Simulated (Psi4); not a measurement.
# DLPNO-MP2/def2-TZVPP (ZORA, density fitting, density fitting for correlation, pno convergence tight) run of Mg2O2 ((MgO)2 ring)

Aim: the energy difference between two shapes of Mg2O2 ((MgO)2 ring) at DLPNO-MP2/def2-TZVPP (ZORA, density fitting, density fitting for correlation, pno convergence tight), from 2 runs. 

Program for the calculation: Psi4 1.11.

1 further run of the same task is left out (set aside as unsound or not needed).

## 1. Starting point

Mg2O2 has 4 atoms, charge 0, and is taken as a singlet. The shape comes from GFN2-xTB, which is rough for such elements, and wasn't checked as a minimum.

Bond lengths: Mg1–O2 1.849 Å, O2–Mg3 1.852 Å, Mg1–O4 1.852 Å, Mg3–O4 1.849 Å. Angles: Mg1–O2–Mg3 87.1°, O2–Mg1–O4 92.9°, O2–Mg3–O4 92.9°, Mg1–O4–Mg3 87.1°.

## 2. A single-point energy at DLPNO-MP2/def2-TZVPP (ZORA, density fitting, density fitting for correlation, pno convergence tight)

Contents of job.json:

```json
{
  "schema_name": "qcschema_input",
  "schema_version": 1,
  "molecule": {
    "schema_name": "qcschema_molecule",
    "schema_version": 2,
    "symbols": ["Mg", "O", "Mg", "O"],
    "geometry": [-1.20827199, -1.32127761, -1.6124844, 2.18433443, -0.64885636, -1.11036528, 1.20834758, 1.32144768, 1.61238992, -2.18441002, 0.64868629, 1.11047866],
    "molecular_charge": 0,
    "molecular_multiplicity": 1,
    "fix_symmetry": "c1"
  },
  "driver": "energy",
  "model": {
    "method": "dlpno-mp2",
    "basis": "def2-TZVPP"
  },
  "keywords": {
    "reference": "rhf",
    "scf_type": "df",
    "freeze_core": true,
    "pno_convergence": "tight",
    "relativistic": "zora"
  }
}
```

Started as:

```console
$ psi4 --qcschema job.json -n 1 --memory 1600MB
```

stdout, shortened:

```text
[...]
  Running in c1 symmetry.
[...]
  Nuclear repulsion =  152.302873813681913
[...]
  Multiplicity = 1
[...]
  Nalpha       = 20
  Nbeta        = 20
[...]
    Number of basis functions: 126
[...]
   @DF-RHF iter   1:  -549.61838772201895   -1.15678e+00   8.63607e-03 DIIS/ADIIS
[...]
    Orbital Energies [Eh]
    ---------------------
    Doubly Occupied:
       1A    -49.173182     2A    -49.173156     3A    -20.424941
       4A    -20.424927     5A     -3.743323     6A     -3.743000
       7A     -2.252662     8A     -2.251873     9A     -2.251591
      10A     -2.249359    11A     -2.249237    12A     -2.248635
      13A     -1.095840    14A     -1.074163    15A     -0.411176
      16A     -0.383331    17A     -0.357099    18A     -0.355628
      19A     -0.325780    20A     -0.319448
[...]
  @DF-RHF Final Energy:  -550.10411848369233
   => Energetics <=
    Nuclear Repulsion Energy =            152.3028738136819129
    One-Electron Energy =               -1075.7972859974379389
    Two-Electron Energy =                 373.3902937000637507
    Total Energy =                       -550.1041184836922184
[...]
 Multipole Moments:
 ------------------------------------------------------------------------------------
     Multipole            Electronic (a.u.)      Nuclear  (a.u.)        Total (a.u.)
 ------------------------------------------------------------------------------------
 L = 1.  Multiply by 2.5417464519 to convert [e a0] to [Debye]
 Dipole X            :          0.0002034            0.0000002            0.0002036
 Dipole Y            :          0.0003824            0.0000005            0.0003829
 Dipole Z            :         -0.0002258           -0.0000003           -0.0002261
 Magnitude           :                                                    0.0004891
[...]
  @LMP2 iter   5:  -0.570996565944 -6.447e-07  9.769e-07
[...]
```

The result, in JSON:

```text
{
 "driver": "energy",
 "model": {
  "method": "dlpno-mp2",
  "basis": "def2-TZVPP"
 },
 "success": true,
 "return_result": -550.6751182359069,
 "properties": {
  "calcinfo_nbasis": 126,
  "calcinfo_nmo": 126,
  "calcinfo_nalpha": 20,
  "calcinfo_nbeta": 20,
  "calcinfo_natom": 4,
  "nuclear_repulsion_energy": 152.3028738136819,
  "return_energy": -550.6751182359069,
  "scf_one_electron_energy": -1075.797285997438,
  "scf_two_electron_energy": 373.39029370006375,
  "scf_dipole_moment": [0.00020359743524078766, 0.00038294219694079423, -0.0002260880971608481],
  "scf_total_energy": -550.1041184836923,
  "scf_iterations": 13,
  "mp2_same_spin_correlation_energy": -0.15323099500738052,
  "mp2_opposite_spin_correlation_energy": -0.41776936108315726,
  "mp2_singles_energy": 0.0,
  "mp2_doubles_energy": -0.5709997522146033,
  "mp2_correlation_energy": -0.5709997522146033,
  "mp2_total_energy": -550.6751182359069
 }
}
```

Wall time 23 s (1 thread of Intel Xeon Platinum 8375C at 2.90GHz (Ice Lake), shared host); peak memory 0.38 GiB.

## 3. The distorted shape

Contents of mg2o2.py:

```python
import psi4

psi4.set_memory('1600 MB')
psi4.set_num_threads(1)
psi4.core.set_output_file('mg2o2.out', False)

molecule = psi4.geometry("""
0 1
Mg    -0.616751    -0.663184    -0.855023
O      1.140719    -0.338907    -0.570182
Mg     0.634022     0.676728     0.875125
O     -1.149138     0.353795     0.580671
units angstrom
symmetry c1
""")

psi4.set_options({
    'basis': 'def2-TZVPP',
    'reference': 'rhf',
    'scf_type': 'df',
    'freeze_core': True,
    'pno_convergence': 'tight',
    'relativistic': 'zora',
})

energy_value, wavefunction = psi4.energy("dlpno-mp2", return_wfn=True)
print(f'total energy {energy_value:.8f} hartree = {energy_value * 27.211386:.5f} eV')
for k, v in sorted(psi4.core.scalar_variables().items()):
    print(f'{k:45s} {v:18.10f}')
```

Started as:

```console
$ python mg2o2.py
```

mg2o2.out, shortened:

```text
[...]
  Running in c1 symmetry.
[...]
  Nuclear repulsion =  154.011550562738051
[...]
  Multiplicity = 1
[...]
  Nalpha       = 20
  Nbeta        = 20
[...]
    Number of basis functions: 126
[...]
   @DF-RHF iter   1:  -549.61817742703499   -1.12621e+00   8.67962e-03 DIIS/ADIIS
[...]
    Orbital Energies [Eh]
    ---------------------
    Doubly Occupied:
       1A    -49.170540     2A    -49.165077     3A    -20.423302
       4A    -20.423095     5A     -3.741339     6A     -3.736734
       7A     -2.249969     8A     -2.249780     9A     -2.247265
      10A     -2.245063    11A     -2.244052    12A     -2.242668
      13A     -1.099113    14A     -1.076086    15A     -0.413432
      16A     -0.386304    17A     -0.359806    18A     -0.358162
      19A     -0.327074    20A     -0.320796
[...]
  @DF-RHF Final Energy:  -550.10490290014161
   => Energetics <=
    Nuclear Repulsion Energy =            154.0115505627380514
    One-Electron Energy =               -1079.2735976154490345
    Two-Electron Energy =                 375.1571441525694013
    Total Energy =                       -550.1049029001414965
[...]
 Multipole Moments:
 ------------------------------------------------------------------------------------
     Multipole            Electronic (a.u.)      Nuclear  (a.u.)        Total (a.u.)
 ------------------------------------------------------------------------------------
 L = 1.  Multiply by 2.5417464519 to convert [e a0] to [Debye]
 Dipole X            :          0.0633890            0.0000712            0.0634602
 Dipole Y            :         -0.0009983           -0.0000037           -0.0010020
 Dipole Z            :          0.0218229            0.0000266            0.0218495
 Magnitude           :                                                    0.0671238
[...]
  @LMP2 iter   5:  -0.568659188296 -6.000e-07  9.898e-07
[...]
```

The script printed:

```text
total energy -550.67356527 hartree = -14984.59094 eV
CURRENT CORRELATION ENERGY                         -0.5686623673
CURRENT ENERGY                                   -550.6735652674
CURRENT REFERENCE ENERGY                         -550.1049029001
CUSTOM SCS-MP2 CORRELATION ENERGY                  -0.5502146251
CUSTOM SCS-MP2 TOTAL ENERGY                      -550.6551175252
DD SOLVATION ENERGY                                 0.0000000000
HF KINETIC ENERGY                                 548.6405996181
HF POTENTIAL ENERGY                             -1098.7455025182
HF TOTAL ENERGY                                  -550.1049029001
HF VIRIAL RATIO                                     2.0026689663
MP2 CORRELATION ENERGY                             -0.5686623673
MP2 DOUBLES ENERGY                                 -0.5686623673
MP2 OPPOSITE-SPIN CORRELATION ENERGY               -0.4161465057
MP2 SAME-SPIN CORRELATION ENERGY                   -0.1525164546
MP2 SINGLES ENERGY                                  0.0000000000
MP2 TOTAL ENERGY                                 -550.6735652674
NUCLEAR REPULSION ENERGY                          154.0115505627
ONE-ELECTRON ENERGY                             -1079.2735976154
PCM POLARIZATION ENERGY                             0.0000000000
PE ENERGY                                           0.0000000000
SCF ITERATION ENERGY                             -550.1049029001
SCF ITERATIONS                                     14.0000000000
SCF TOTAL ENERGY                                 -550.1049029001
SCS-MP2 CORRELATION ENERGY                         -0.5502146251
SCS-MP2 TOTAL ENERGY                             -550.6551175252
TWO-ELECTRON ENERGY                               375.1571441526
```

Wall time 23 s (1 thread of Intel Xeon Platinum 8375C at 2.90GHz (Ice Lake), shared host); peak memory 0.37 GiB.

## 4. Summary of results

At DLPNO-MP2/def2-TZVPP (ZORA, density fitting, density fitting for correlation, pno convergence tight), 12 core orbitals frozen:

| quantity | value |
| --- | --- |
| first shape: total energy | -550.67512 Eh |
| first shape: HOMO energy (Hartree–Fock orbitals) | -8.69 eV |
| first shape: LUMO energy (Hartree–Fock orbitals) | -0.36 eV |
| first shape: HOMO–LUMO gap (Hartree–Fock orbitals) | 8.33 eV |
| first shape: correlation energy (12 core orbitals frozen) | -571.0 mEh |
| distorted shape: total energy | -550.67357 Eh |
| distorted shape: HOMO energy (Hartree–Fock orbitals) | -8.73 eV |
| distorted shape: LUMO energy (Hartree–Fock orbitals) | -0.33 eV |
| distorted shape: HOMO–LUMO gap (Hartree–Fock orbitals) | 8.40 eV |
| distorted shape: correlation energy (12 core orbitals frozen) | -568.7 mEh |
| energy change with the atoms displaced | 0.042 eV |

What this shows: With the atoms displaced the energy rises by 0.04 eV (1.0 kcal/mol). The first shape isn't relaxed at this level, so the change isn't measured from a minimum.
